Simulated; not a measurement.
# Zr3SnO8: the cell at several levels of theory, part 3 of 3

The system is Zr3SnO8 in the tetragonal host structure, a generated structure that needn't be the ground state.

Plane waves.

### Step 4. PBEsol: cell and atoms

Start: the result of step 2.

Input file input.yaml:

```yaml
crystal:
  lattice:
    - [3.595057034, 0.0, 0.0]
    - [0.0, 7.2862088039, 0.0]
    - [0.0, 0.0, 5.3608017488]
  atoms:
    - { symbol: Zr, position: [0.5, 0.2527599636, 0.4988162977] }
    - { symbol: Sn, position: [0.0, 0.0, 0.0113245518] }
    - { symbol: O, position: [0.5, 0.0, 0.3266671849] }
    - { symbol: O, position: [0.0, 0.2484708663, 0.1857099506] }
    - { symbol: O, position: [0.0, 0.2575265442, 0.6845761952] }
    - { symbol: O, position: [0.5, 0.0, 0.8194159212] }
    - { symbol: Zr, position: [0.5, 0.7472400364, 0.4988162977] }
    - { symbol: Zr, position: [0.0, 0.5, -0.006586278] }
    - { symbol: O, position: [0.5, 0.5, 0.3042611852] }
    - { symbol: O, position: [0.0, 0.7515291337, 0.1857099506] }
    - { symbol: O, position: [0.0, 0.7424734558, 0.6845761952] }
    - { symbol: O, position: [0.5, 0.5, 0.8067125477] }
kpoints:
  mp_grid: { grid: [6, 4, 4] }
hamiltonian:
  xc: pbesol
scf:
  occupations: { method: fermi_dirac, width: 0.02 }
relax:
  f_tol: 0.005
  cell: {}
output:
  write_density: true
  write_potential: true
  elf: true
  volumetric_format: npy
```

Log:

```text
[... 5 set-up lines as earlier in the session ...]
Functional definition: PBEsol
  exchange = pbesol_x
  correlation = pbesol_c
Crystal: 12 atoms, lattice volume = 140.423 Å³
Basis set: ecut = 420 eV, 2733 PW (Γ), exchange–correlation on 50×100×72 points (8 copies of the dense FFT grid, shifted against one another)
Bands: 61, of which v1, the nominal top of the filled ones, is band 49 counted from 1 (48 counted from 0)
[... 2 set-up lines as earlier in the session ...]
k-points: 36 of 96 (time reversal used)
[... 4 set-up lines as earlier in the session ...]
PAW frozen core: Zr, regenerated for the run's functional, and the local potential with it (the file was generated under x = pbe(κ = 0.804, μ = 0.2195149727645171), c = pbe(β = 0.06672455060314922))
PAW frozen core: Sn, regenerated for the run's functional, and the local potential with it (the file was generated under x = pbe(κ = 0.804, μ = 0.2195149727645171), c = pbe(β = 0.06672455060314922))
PAW frozen core: O, regenerated for the run's functional, and the local potential with it (the file was generated under x = pbe(κ = 0.804, μ = 0.2195149727645171), c = pbe(β = 0.06672455060314922))
[... 5 set-up lines as earlier in the session ...]
Functional: x = pbesol(κ = 0.804, μ = 0.12345679012345678), c = pbesol(β = 0.046)
SCF iter   1: F=—  HF=-22838.094154 eV  |F-HF|=—  |Δ(HF+E_count)|=         —  Δρ=1.82e-2  dr2=3.82e-1  ethr=1.77e-3  ⟨swp⟩=6.2  Hψ=8523  notcnv=0  defer=44
preconditioner: auto → Resta (q_TF=auto, 2.570 Å⁻¹)  ε∞=4.2  [insulator: Δε(μ)=2.462 eV  Ē_g=16.795 eV  σ=0.020 eV  W_gap=1.00  n_scr=42 (ndim 8)  ℏωp=30.1 eV  f_vac=0.022  D(μ)=0.00/eV (n_scr^D=0)  ε∞_Penn≈4.2]
SCF iter   2: F=—  HF=-22838.005109 eV  |F-HF|=—  |Δ(HF+E_count)|=   8.90e-2  Δρ=4.73e-3  dr2=1.90e-2  ethr=3.90e-4  ⟨swp⟩=2.0  Hψ=3729  notcnv=0  defer=194
SCF iter   3: F=—  HF=-22838.001385 eV  |F-HF|=—  |Δ(HF+E_count)|=   3.72e-3  Δρ=1.79e-3  dr2=2.67e-3  ethr=1.94e-5  ⟨swp⟩=2.0  Hψ=3306  notcnv=0  defer=194
SCF iter   4: F=—  HF=-22838.001489 eV  |F-HF|=—  |Δ(HF+E_count)|=   1.05e-4  Δρ=6.19e-4  dr2=4.92e-4  ethr=2.72e-6  ⟨swp⟩=2.0  Hψ=3414  notcnv=0  defer=194
SCF iter   5: F=—  HF=-22838.001571 eV  |F-HF|=—  |Δ(HF+E_count)|=   8.13e-5  Δρ=1.96e-4  dr2=5.42e-5  ethr=5.02e-7  ⟨swp⟩=2.0  Hψ=3042  notcnv=0  defer=194
SCF iter   6: F=—  HF=-22838.001375 eV  |F-HF|=—  |Δ(HF+E_count)|=   1.96e-4  Δρ=6.04e-5  dr2=5.63e-6  ethr=5.53e-8  ⟨swp⟩=2.0  Hψ=2848  notcnv=0  defer=194
SCF iter   7: F=—  HF=-22838.001379 eV  |F-HF|=—  |Δ(HF+E_count)|=   3.93e-6  Δρ=5.18e-5  dr2=3.33e-6  ethr=5.75e-9  ⟨swp⟩=2.0  Hψ=3144  notcnv=0  defer=194
SCF iter   8: F=—  HF=-22838.001379 eV  |F-HF|=—  |Δ(HF+E_count)|=   2.65e-7  Δρ=1.08e-5  dr2=1.21e-7  ethr=3.40e-9  ⟨swp⟩=2.0  Hψ=3094  notcnv=0  defer=194
SCF iter   9: F=-22838.001379 eV  HF=-22838.001379 eV  |F-HF|=1.82e-9  |Δ(HF+E_count)|=   9.52e-8  Δρ=2.62e-6  dr2=8.15e-9  ethr=1.02e-10  ⟨swp⟩=10.8  Hψ=21360  notcnv=0
SCF 1 converged in 9 iterations: F = -22838.001379 eV  dr2 = 8.15e-9
relax step   1: F+E_penalty+E_count = -22838.00137872 eV  Δ(F+E_penalty+E_count) = +0.000e0 eV  max|allowed force component| = 4.033e-2 eV/Å  Δτ_max = 0.0000 Å  P = -6.604 GPa  Ω = 140.423 Å³  (9 SCF iters, dr2 threshold 1.00e-7 eV, accepted)
Crystal: 12 atoms, lattice volume = 134.169 Å³
Basis set: ecut = 420 eV, 2587 PW (Γ), exchange–correlation on 50×100×72 points (8 copies of the dense FFT grid, shifted against one another)
[... 2 set-up lines as earlier in the session ...]
iter 1 solved again at ethr=7.08e-5 eV; its pass at ethr=3.10e-3 eV (dr2=6.94e-2 eV) is discarded
SCF iter   1: F=—  HF=-22838.147403 eV  |F-HF|=—  |Δ(HF+E_count)|=         —  Δρ=7.49e-3  dr2=7.01e-2  ethr=7.08e-5  ⟨swp⟩=3.8  Hψ=9884  notcnv=0  defer=1
preconditioner: auto → Resta (q_TF=auto, 2.589 Å⁻¹)  ε∞=4.2  [insulator: Δε(μ)=2.824 eV  Ē_g=17.161 eV  σ=0.020 eV  W_gap=1.00  n_scr=42 (ndim 8)  ℏωp=30.7 eV  f_vac=0.011  D(μ)=0.00/eV (n_scr^D=0)  ε∞_Penn≈4.2]
SCF iter   2: F=—  HF=-22838.130995 eV  |F-HF|=—  |Δ(HF+E_count)|=   1.64e-2  Δρ=2.88e-3  dr2=1.20e-2  ethr=7.08e-5  ⟨swp⟩=3.3  Hψ=3599  notcnv=0
SCF iter   3: F=—  HF=-22838.128862 eV  |F-HF|=—  |Δ(HF+E_count)|=   2.13e-3  Δρ=1.41e-3  dr2=3.30e-3  ethr=1.23e-5  ⟨swp⟩=2.9  Hψ=3463  notcnv=0  defer=5
SCF iter   4: F=—  HF=-22838.128533 eV  |F-HF|=—  |Δ(HF+E_count)|=   3.29e-4  Δρ=4.49e-4  dr2=2.92e-4  ethr=3.37e-6  ⟨swp⟩=2.4  Hψ=3286  notcnv=0  defer=5
SCF iter   5: F=—  HF=-22838.128339 eV  |F-HF|=—  |Δ(HF+E_count)|=   1.94e-4  Δρ=3.62e-4  dr2=1.53e-4  ethr=2.98e-7  ⟨swp⟩=2.0  Hψ=3352  notcnv=0  defer=5
SCF iter   6: F=—  HF=-22838.128326 eV  |F-HF|=—  |Δ(HF+E_count)|=   1.22e-5  Δρ=6.46e-5  dr2=4.36e-6  ethr=1.56e-7  ⟨swp⟩=2.0  Hψ=3282  notcnv=0  defer=5
SCF iter   7: F=—  HF=-22838.128331 eV  |F-HF|=—  |Δ(HF+E_count)|=   4.73e-6  Δρ=4.00e-5  dr2=1.75e-6  ethr=1.22e-9  ⟨swp⟩=10.1  Hψ=18062  notcnv=0
SCF iter   8: F=-22838.128331 eV  HF=-22838.128331 eV  |F-HF|=1.23e-8  |Δ(HF+E_count)|=   1.45e-7  Δρ=9.22e-6  dr2=7.94e-8  ethr=1.22e-9  ⟨swp⟩=9.8  Hψ=15895  notcnv=0
SCF 2 converged in 8 iterations: F = -22838.128331 eV  dr2 = 7.94e-8
  Residual-converged pass: ⟨swp⟩=1.1  Hψ=2342  notcnv=0  max |occ|·‖R‖ = 7.0e-9 eV (tolerance 1.0e-8 eV)  dr2=7.94e-8  dr2_onsite=5.23e-9  max |Δocc| = 0.0e0
relax step   2: F+E_penalty+E_count = -22838.12833091 eV  Δ(F+E_penalty+E_count) = -1.270e-1 eV  max|allowed force component| = 2.163e-1 eV/Å  Δτ_max = 0.0280 Å  P = +2.365 GPa  Ω = 134.169 Å³  energy of the carried Pulay correction = +3.191e-2 eV  (8 SCF iters, dr2 threshold 1.20e-6 eV, accepted)
Crystal: 12 atoms, lattice volume = 135.366 Å³
Basis set: ecut = 420 eV, 2639 PW (Γ), exchange–correlation on 50×100×72 points (8 copies of the dense FFT grid, shifted against one another)
iter 1 solved again at ethr=3.71e-6 eV; its pass at ethr=3.10e-3 eV (dr2=3.63e-3 eV) is discarded
SCF iter   1: F=—  HF=-22838.133527 eV  |F-HF|=—  |Δ(HF+E_count)|=         —  Δρ=1.56e-3  dr2=3.76e-3  ethr=3.71e-6  ⟨swp⟩=3.9  Hψ=9850  notcnv=0
preconditioner: auto → Resta (q_TF=auto, 2.585 Å⁻¹)  ε∞=4.2  [insulator: Δε(μ)=2.777 eV  Ē_g=17.103 eV  σ=0.020 eV  W_gap=1.00  n_scr=42 (ndim 8)  ℏωp=30.6 eV  f_vac=0.018  D(μ)=0.00/eV (n_scr^D=0)  ε∞_Penn≈4.2]
SCF iter   2: F=—  HF=-22838.132861 eV  |F-HF|=—  |Δ(HF+E_count)|=   6.65e-4  Δρ=6.44e-4  dr2=6.92e-4  ethr=3.71e-6  ⟨swp⟩=2.2  Hψ=3229  notcnv=0
SCF iter   3: F=—  HF=-22838.132709 eV  |F-HF|=—  |Δ(HF+E_count)|=   1.52e-4  Δρ=3.29e-4  dr2=1.76e-4  ethr=7.06e-7  ⟨swp⟩=2.0  Hψ=2945  notcnv=0
SCF iter   4: F=—  HF=-22838.132686 eV  |F-HF|=—  |Δ(HF+E_count)|=   2.37e-5  Δρ=1.00e-4  dr2=1.45e-5  ethr=1.80e-7  ⟨swp⟩=2.0  Hψ=3001  notcnv=0
SCF iter   5: F=—  HF=-22838.132690 eV  |F-HF|=—  |Δ(HF+E_count)|=   4.54e-6  Δρ=7.51e-5  dr2=6.39e-6  ethr=1.48e-8  ⟨swp⟩=2.0  Hψ=3345  notcnv=0
SCF iter   6: F=-22838.132690 eV  HF=-22838.132690 eV  |F-HF|=1.55e-7  |Δ(HF+E_count)|=   5.21e-7  Δρ=1.51e-5  dr2=2.54e-7  ethr=1.22e-9  ⟨swp⟩=9.4  Hψ=18028  notcnv=0
SCF 3 converged in 6 iterations: F = -22838.132690 eV  dr2 = 2.54e-7
relax step   3: F+E_penalty+E_count = -22838.13268973 eV  Δ(F+E_penalty+E_count) = -4.359e-3 eV  max|allowed force component| = 6.081e-2 eV/Å  Δτ_max = 0.0092 Å  P = +0.227 GPa  Ω = 135.366 Å³  energy of the carried Pulay correction = +2.569e-2 eV  (6 SCF iters, dr2 threshold 1.20e-6 eV, accepted)
[... from here on, the SCF cycles and remarks between the steps are left out ...]
relax step   4: F+E_penalty+E_count = -22838.12226304 eV  Δ(F+E_penalty+E_count) = +1.043e-2 eV  max|allowed force component| = 1.752e-1 eV/Å  Δτ_max = 0.0424 Å  P = -0.594 GPa  Ω = 134.511 Å³  energy of the carried Pulay correction = +3.013e-2 eV  (7 SCF iters, dr2 threshold 1.04e-6 eV, rejected (line search))
relax step   5: F+E_penalty+E_count = -22838.13732656 eV  Δ(F+E_penalty+E_count) = -4.637e-3 eV  max|allowed force component| = 2.470e-2 eV/Å  Δτ_max = 0.0147 Å  P = -0.121 GPa  Ω = 135.148 Å³  energy of the carried Pulay correction = +2.682e-2 eV  (11 SCF iters, accepted)
relax step   6: F+E_penalty+E_count = -22838.13753443 eV  Δ(F+E_penalty+E_count) = -2.079e-4 eV  max|allowed force component| = 4.626e-2 eV/Å  Δτ_max = 0.0063 Å  P = -0.001 GPa  Ω = 135.098 Å³  energy of the carried Pulay correction = +2.708e-2 eV  (6 SCF iters, dr2 threshold 1.23e-7 eV, rejected (line search))
relax step   7: F+E_penalty+E_count = -22838.13763515 eV  Δ(F+E_penalty+E_count) = -3.086e-4 eV  max|allowed force component| = 1.710e-2 eV/Å  Δτ_max = 0.0032 Å  P = -0.039 GPa  Ω = 135.112 Å³  energy of the carried Pulay correction = +2.701e-2 eV  (9 SCF iters, accepted)
relax step   8: F+E_penalty+E_count = -22838.13775784 eV  Δ(F+E_penalty+E_count) = -1.227e-4 eV  max|allowed force component| = 9.957e-3 eV/Å  Δτ_max = 0.0019 Å  P = +0.003 GPa  Ω = 135.092 Å³  energy of the carried Pulay correction = +2.711e-2 eV  (6 SCF iters, dr2 threshold 1.83e-8 eV, accepted)
relax step   9: F+E_penalty+E_count = -22838.13775091 eV  Δ(F+E_penalty+E_count) = +6.921e-6 eV  max|allowed force component| = 1.502e-3 eV/Å  Δτ_max = 0.0008 Å  P = -0.001 GPa  Ω = 135.095 Å³  energy of the carried Pulay correction = +2.709e-2 eV  (5 SCF iters, dr2 threshold 6.20e-9 eV, accepted)
relax step  10: F+E_penalty+E_count = -22838.11558486 eV  Δ(F+E_penalty+E_count) = +2.217e-2 eV  max|allowed force component| = 1.744e-3 eV/Å  Δτ_max = 0.0000 Å  P = -0.278 GPa  Ω = 135.095 Å³  stress off target by 3.24e-1 GPa  SCF on the basis re-selected at this cell (its energy is not comparable with the rows above)  (7 SCF iters)
relax step  11: F+E_penalty+E_count = -22838.11704817 eV  Δ(F+E_penalty+E_count) = -1.463e-3 eV  max|allowed force component| = 6.916e-3 eV/Å  Δτ_max = 0.0028 Å  P = +0.007 GPa  Ω = 134.853 Å³  energy of the carried Pulay correction = +1.256e-3 eV  (5 SCF iters, dr2 threshold 2.62e-7 eV, accepted)
relax step  12: F+E_penalty+E_count = -22838.11697858 eV  Δ(F+E_penalty+E_count) = +6.959e-5 eV  max|allowed force component| = 5.568e-3 eV/Å  Δτ_max = 0.0012 Å  P = +0.018 GPa  Ω = 134.868 Å³  energy of the carried Pulay correction = +1.180e-3 eV  (6 SCF iters, dr2 threshold 2.99e-9 eV, accepted)
relax step  13: F+E_penalty+E_count = -22838.11696996 eV  Δ(F+E_penalty+E_count) = +8.616e-6 eV  max|allowed force component| = 5.363e-4 eV/Å  Δτ_max = 0.0006 Å  P = -0.001 GPa  Ω = 134.870 Å³  energy of the carried Pulay correction = +1.168e-3 eV  (5 SCF iters, dr2 threshold 1.94e-9 eV, accepted)
iter 1 solved again at ethr=4.47e-8 eV; its pass at ethr=3.10e-3 eV (dr2=4.38e-5 eV) is discarded
SCF iter   1: F=—  HF=-22838.115668 eV  |F-HF|=—  |Δ(HF+E_count)|=         —  Δρ=1.72e-5  dr2=5.70e-8  ethr=4.47e-8  ⟨swp⟩=3.8  Hψ=15523  notcnv=0
preconditioner: auto → Resta (q_TF=auto, 2.587 Å⁻¹)  ε∞=4.2  [insulator: Δε(μ)=2.750 eV  Ē_g=17.094 eV  σ=0.020 eV  W_gap=1.00  n_scr=42 (ndim 8)  ℏωp=30.7 eV  f_vac=0.018  D(μ)=0.00/eV (n_scr^D=0)  ε∞_Penn≈4.2]
SCF iter   2: F=—  HF=-22838.115809 eV  |F-HF|=—  |Δ(HF+E_count)|=   1.41e-4  Δρ=7.90e-6  dr2=1.22e-8  ethr=5.82e-11  ⟨swp⟩=2.8  Hψ=4236  notcnv=0
SCF iter   3: F=—  HF=-22838.115809 eV  |F-HF|=—  |Δ(HF+E_count)|=   2.08e-8  Δρ=2.55e-6  dr2=1.61e-9  ethr=1.25e-11  ⟨swp⟩=2.0  Hψ=3023  notcnv=0
SCF iter   4: F=—  HF=-22838.115809 eV  |F-HF|=—  |Δ(HF+E_count)|=   2.28e-9  Δρ=5.45e-7  dr2=2.64e-10  ethr=1.65e-12  ⟨swp⟩=2.0  Hψ=3344  notcnv=0
SCF iter   5: F=-22838.115809 eV  HF=-22838.115809 eV  |F-HF|=3.64e-12  |Δ(HF+E_count)|=  4.37e-11  Δρ=1.53e-7  dr2=1.15e-11  ethr=1.00e-12  ⟨swp⟩=7.4  Hψ=10029  notcnv=0
SCF 14 converged in 5 iterations: F = -22838.115809 eV  dr2 = 1.15e-11
relax step  14: F+E_penalty+E_count = -22838.11580912 eV  Δ(F+E_penalty+E_count) = +1.161e-3 eV  max|allowed force component| = 5.447e-4 eV/Å  Δτ_max = 0.0000 Å  P = -0.009 GPa  Ω = 134.870 Å³  stress off target by 1.04e-2 GPa  SCF on the basis re-selected at this cell (its energy is not comparable with the rows above)  (5 SCF iters)
basis re-selected at this cell: Δ(F+E_penalty+E_count) = +1.161e-3 eV, ΔP = -0.008 GPa vs the last step (what re-selecting the basis moved, of the pressure what is left beyond the Pulay correction that the steps carried, after the strain that the cell walked since its last selection, with what the two solves' SCF thresholds leave and, on support functions, any second-order correction that the steps lacked; it is no measure of the basis error at this ecutwfc). This SCF's stress stands 1.04e-2 GPa from its target on what of the cell is left free (relax.cell.stress_tol is 5.00e-2 GPa) and its largest allowed force component is 5.45e-4 eV/Å (relax.f_tol is 5.00e-3 eV/Å): within both
SCF converged after 5 iterations
Free energy (F): -22838.115809 eV
Harris-Foulkes:  -22838.115809 eV  (|F-HF|=3.64e-12)
Internal energy: -22838.115809 eV  (E = F + TS)
E sigma→0 (E₀):  -22838.115809 eV
Fermi energy:    12.224338 eV
--- Per-component energies (eV) ---
  E_band       = -250.306772
  E_kinetic    = 2599.726294
  E_local      = -4784.666638  (includes V_loc(G=0)·N_el)
  E_nonlocal   = 590.802985
  E_hartree    = 1831.635708
  E_xc         = -1448.149024
  E_vxc        = -1423.084074  (∫ρ·V_xc dr)
  E_paw        = -13991.147172  (= ΣΔE_a)
  E_vpaw       = -896.376637  (= ΣTr[D̂ρ^β])
  E_aug_tail   = 0.020011  (compensation charges beyond the density's cutoff)
  E_ewald      = -7637.402277
  E_core_change = 1.064304  (= ΣΔE_core)
  E_smearing   = -0.000000  (= −TS)
  E_closure    = 0.000000  (closes the sum)
  Σ components = -22838.115809   (vs F -22838.115809, Δ=0.00e0)
--- Forces (eV/Å), atoms counted from 1 ---
  atom   1  Zr     0.00000000    -0.00054467     0.00006992
  atom   2  Sn     0.00000000     0.00000000     0.00004935
  atom   3  O      0.00000000    -0.00000000     0.00014988
  atom   4  O      0.00000000     0.00004754     0.00003659
  atom   5  O     -0.00000000     0.00001535     0.00001304
  atom   6  O      0.00000000     0.00000000    -0.00041712
  atom   7  Zr    -0.00000000     0.00054467     0.00006992
  atom   8  Zr     0.00000000     0.00000000     0.00014870
  atom   9  O      0.00000000     0.00000000    -0.00011668
  atom  10  O     -0.00000000    -0.00004754     0.00003659
  atom  11  O     -0.00000000    -0.00001535     0.00001304
  atom  12  O      0.00000000    -0.00000000    -0.00005273
  max |Σ_I F_I| component: 5.10e-7 eV/Å
--- Stress (GPa, compression-positive) ---
       -0.006871       0.000000      -0.000000
        0.000000      -0.009813      -0.000000
       -0.000000      -0.000000      -0.010378
  P = ⅓ Tr σ = -0.0090 GPa (-0.090 kbar)
--- Band table (eV; the first three rows and the last of 36) ---
  k-point 0: bands = ["-36.4231", "-36.2485", "-36.2331", "-14.9094", "-14.7917", "-14.6715", "-14.4928", "-14.4642", "-14.3928", "-14.2875", "-14.2723", "-14.2702", "-9.4646", "-9.1993", "-9.0138", "-8.9948", "-8.8432", "-7.1170", "-5.7154", "-5.6739", "-5.1394", "-4.9955", "-4.7866", "-4.7319", "-4.5150", "4.8691", "5.7703", "6.3166", "6.5334", "6.5888", "6.9005", "7.1755", "7.6564", "7.7666", "7.8332", "8.1911", "8.5845", "8.6234", "9.1206", "9.3058", "9.4168", "9.8335", "9.8835", "10.1135", "10.4659", "10.6230", "10.6596", "10.7103", "10.7616", "13.5852", "15.2582", "15.4340", "15.8347", "16.1213", "16.1297", "16.2075", "17.2925", "18.0339", "18.0637", "18.4188", "18.7517"]
  k-point 1: bands = ["-36.4220", "-36.2496", "-36.2331", "-14.9314", "-14.7391", "-14.7211", "-14.4564", "-14.4517", "-14.4183", "-14.2898", "-14.2804", "-14.2700", "-9.4667", "-9.2123", "-9.0136", "-8.9943", "-8.8434", "-6.8860", "-5.8153", "-5.6102", "-5.3700", "-4.9732", "-4.8529", "-4.7868", "-4.4588", "5.2166", "5.9951", "6.5331", "6.6593", "6.8677", "7.0329", "7.2529", "7.6457", "7.6609", "7.7620", "8.1356", "8.2581", "8.9640", "9.1113", "9.2213", "9.4059", "9.5367", "9.8486", "9.8565", "9.8630", "10.1774", "10.2990", "10.7408", "10.7696", "14.0715", "15.3180", "15.4701", "15.9065", "15.9727", "16.1413", "16.1902", "17.3516", "17.9707", "18.2251", "18.7977", "19.0204"]
  k-point 2: bands = ["-36.4209", "-36.2507", "-36.2331", "-14.9422", "-14.7843", "-14.6087", "-14.5635", "-14.4478", "-14.3637", "-14.2946", "-14.2892", "-14.2698", "-9.4687", "-9.2253", "-9.0134", "-8.9938", "-8.8436", "-6.4886", "-6.0376", "-5.7064", "-5.4544", "-5.0244", "-4.9673", "-4.6839", "-4.4679", "5.6493", "6.3008", "6.5520", "6.9426", "7.0794", "7.1284", "7.5032", "7.5071", "7.9957", "8.0445", "8.1630", "8.3677", "8.4645", "8.5684", "8.6474", "8.7969", "9.4285", "9.6512", "9.7202", "9.8550", "10.0477", "10.1129", "10.7750", "10.8038", "14.5521", "15.5111", "15.5163", "15.5426", "15.9860", "16.0698", "16.2459", "17.5214", "17.9893", "18.0456", "19.1851", "19.3726"]
  k-point 35: bands = ["-36.4010", "-36.2226", "-36.2209", "-15.0237", "-14.9201", "-14.8097", "-14.6391", "-14.5541", "-14.5417", "-14.4868", "-14.3881", "-14.3546", "-9.3853", "-9.1966", "-9.1519", "-8.9142", "-8.8819", "-5.7106", "-5.5639", "-5.4287", "-5.3185", "-4.7502", "-4.7394", "-4.7238", "-4.4151", "4.0321", "5.7513", "6.5572", "6.6823", "7.1593", "7.2820", "7.3413", "7.5548", "7.9163", "8.0338", "8.1795", "8.5674", "8.6212", "8.8538", "9.0688", "9.2936", "9.6582", "9.7408", "9.9149", "10.0698", "10.0954", "10.1023", "10.1966", "10.2757", "15.6889", "15.7819", "15.8580", "15.9763", "16.0789", "16.2203", "16.4048", "17.3331", "17.3826", "17.6898", "18.0762", "18.2434"]
--- Relaxed structure (12 steps of the walk, 10 accepted, 2 SCFs on fresh bases) ---
  F+E_penalty+E_count = -22838.11580912 eV   max|allowed force component| = 5.447e-4 eV/Å   (the final SCF, on the basis selected at the relaxed cell)
  cell:  # Å, volume = 134.8704 Å³
    - [3.561508980032587, 0.0, 0.0]
    - [0.0, 7.20883555348227, 0.0]
    - [0.0, 0.0, 5.2531231369734535]
  atoms:
    - { symbol: Zr, position: [0.49999999999999994, 0.2526439271446711, 0.4990778983258598] }
    - { symbol: Sn, position: [0.0, -3.100040894796277e-21, 0.009863079384549417] }
    - { symbol: O, position: [0.49999999999999994, -3.100040894796277e-21, 0.3202507310829103] }
    - { symbol: O, position: [0.0, 0.24812843055339212, 0.19188943263341687] }
    - { symbol: O, position: [0.0, 0.2559804587649981, 0.6919707597605943] }
    - { symbol: O, position: [0.49999999999999994, -3.100040894796277e-21, 0.8142199059514903] }
    - { symbol: Zr, position: [0.49999999999999994, 0.7473560728553287, 0.4990778983258598] }
    - { symbol: Zr, position: [0.0, 0.4999999999999999, -0.00644421309844463] }
    - { symbol: O, position: [0.49999999999999994, 0.4999999999999999, 0.2972760338914448] }
    - { symbol: O, position: [0.0, 0.7518715694466078, 0.19188943263341687] }
    - { symbol: O, position: [0.0, 0.7440195412350016, 0.6919707597605943] }
    - { symbol: O, position: [0.49999999999999994, 0.4999999999999999, 0.798958281148307] }
```

Wall time 2.2 min (1 × NVIDIA H100 80GB HBM3 with 2 threads of AMD EPYC 7R13 (Zen 3), shared host); peak host memory 1.1 GiB.

Step by step:

```tsv
step	energy change (meV/atom)	largest force (eV/Å)	pressure (GPa)	volume (Å³/atom)
1	0.0	0.0403	-6.60	11.702
2	-10.6	0.2163	2.36	11.181
3	-10.9	0.0608	0.23	11.280
4*	-10.1	0.1752	-0.59	11.209
5	-11.3	0.0247	-0.12	11.262
6*	-11.3	0.0463	0.00	11.258
7	-11.4	0.0171	-0.04	11.259
8	-11.4	0.0100	0.00	11.258
9	-11.4	0.0015	0.00	11.258
10	-9.5	0.0017	-0.28	11.258
11	-9.6	0.0069	0.01	11.238
12	-9.6	0.0056	0.02	11.239
13	-9.6	0.0005	0.00	11.239
14	-9.5	0.0005	-0.01	11.239
```

A star marks a trial step that the optimiser took back.

Steps 10, 14 solve the same cell on a plane-wave basis chosen anew, so the energy can jump there without a move.

The table lists every geometry solved, with passes on a fresh basis, whose energies don't compare exactly with the rows above.

|  | before | after | change |
| --- | --- | --- | --- |
| a (Å) | 3.595 | 3.562 | -0.93 % |
| b (Å) | 7.286 | 7.209 | -1.06 % |
| c (Å) | 5.361 | 5.253 | -2.01 % |
| volume (Å³/atom) | 11.702 | 11.239 | -3.95 % |
| shortest distance (Å) | 2.038 | 2.028 | -0.45 % |
| space group | Pmm2 | Pmm2 | same |

### Step 5. The cells side by side

This closing draws on all 3 parts.

| level | a (Å) | b (Å) | c (Å) | volume (Å³/atom) | space group | SCF geometries |
| --- | --- | --- | --- | --- | --- | --- |
| PBE | 3.595 | 7.286 | 5.361 | 11.702 | Pmm2 | 18 |
| r2SCAN | 3.576 | 7.219 | 5.293 | 11.386 | Pmm2 | 10 |
| PBEsol | 3.562 | 7.209 | 5.253 | 11.239 | Pmm2 | 14 |

The first relaxation changed the volume by +15.5 % from the start. The volume runs from PBEsol (least) to PBE (most), a spread of 4.1 %, or 1.4 % in length if all axes shared it alike. The meshes differ: PBE 6×4×6, r2SCAN 6×4×4, PBEsol 6×4×4.
